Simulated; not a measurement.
# BeZnSe2: what a guessed cell relaxes into, part 4 of 4

The task: take a trial cell of BeZnSe2 to zero force and stress.

DFT PBE, scalar-relativistic, plane waves, PAW. The steps go on from the part before.

**5. The same system, input altered**

input.yaml reads:

```yaml
crystal:
  lattice:
    - [3.8878786548, 0.0, 0.0]
    - [0.0, 3.8878786548, 0.0]
    - [0.0, 0.0, 11.5977087325]
  atoms:
    - { symbol: Be, position: [0.0, 0.0, 0.5] }
    - { symbol: Be, position: [0.5, 0.5, 0.5] }
    - { symbol: Zn, position: [0.5, 0.0, 0.1791252862] }
    - { symbol: Zn, position: [0.0, 0.5, 0.8208747138] }
    - { symbol: Se, position: [0.0, 0.0, 0.0] }
    - { symbol: Se, position: [0.5, 0.5, 0.0] }
    - { symbol: Se, position: [0.0, 0.5, 0.3903045572] }
    - { symbol: Se, position: [0.5, 0.0, 0.6096954428] }
basis:
  ecutwfc: 420
kpoints:
  mp_grid: { grid: [10, 10, 4] }
hamiltonian:
  xc: pbe
scf:
  occupations: { method: gaussian, width: 0.1 }
  max_iter: "yes please"
output:
  forces: true
  eigenvalues: true
  stress: true
```

On the command line:

```
> dft run input.yaml --threads 1 --pin off --max-ram 2560MiB --backend cpu --events-out ev --progress --plain --runs-dir out
```

Standard output:

```text
Error: YAML parse error: error: line 23 column 13: invalid u64
  --> <input>:23:13
   |
21 | scf:
22 |   occupations: { method: gaussian, width: 0.1 }
23 |   max_iter: "yes please"
   |             ^ invalid u64
24 | output:
25 |   forces: true
   |
```

It took 0.03 s on 1 thread of Intel Xeon Platinum 8488C (Sapphire Rapids), shared host; peak memory 0.031 GiB.

**6. Reading the log**

Nothing was computed: the input was turned down at the start. It says: «line 23 column 13: invalid u64»

The suspect setting: scf.max_iter is yes please. A value is not one that its key takes.

Remedy: delete scf.max_iter (the default then holds).

**7. What came out**

This closing draws on all 4 parts. Changes of volume or cell count from the first structure of part 1.

| quantity | value |
| --- | --- |
| symmetry at the end (tolerance 0.05 Å) | space group P4/nmm (No. 129) |
| conventional cell | a = 3.888 Å, b = 3.888 Å, c = 11.598 Å, α = 90.00°, β = 90.00°, γ = 90.00° |
| volume | 21.91 Å³/atom |
| energy over the elements | -0.04 eV/atom |
| gap on the mesh | none (metal) |

In words: The space group P4/nmm (No. 129) is kept, and the volume per atom grows by 26.1 % from the first guess. The formation energy of this structure is too near zero to say whether it is bound against the elements. No finished test with a distortion of lower symmetry is shown, so the end may be a saddle point. Spin polarisation is off in the runs that give these values; a magnetic solution could lie lower.
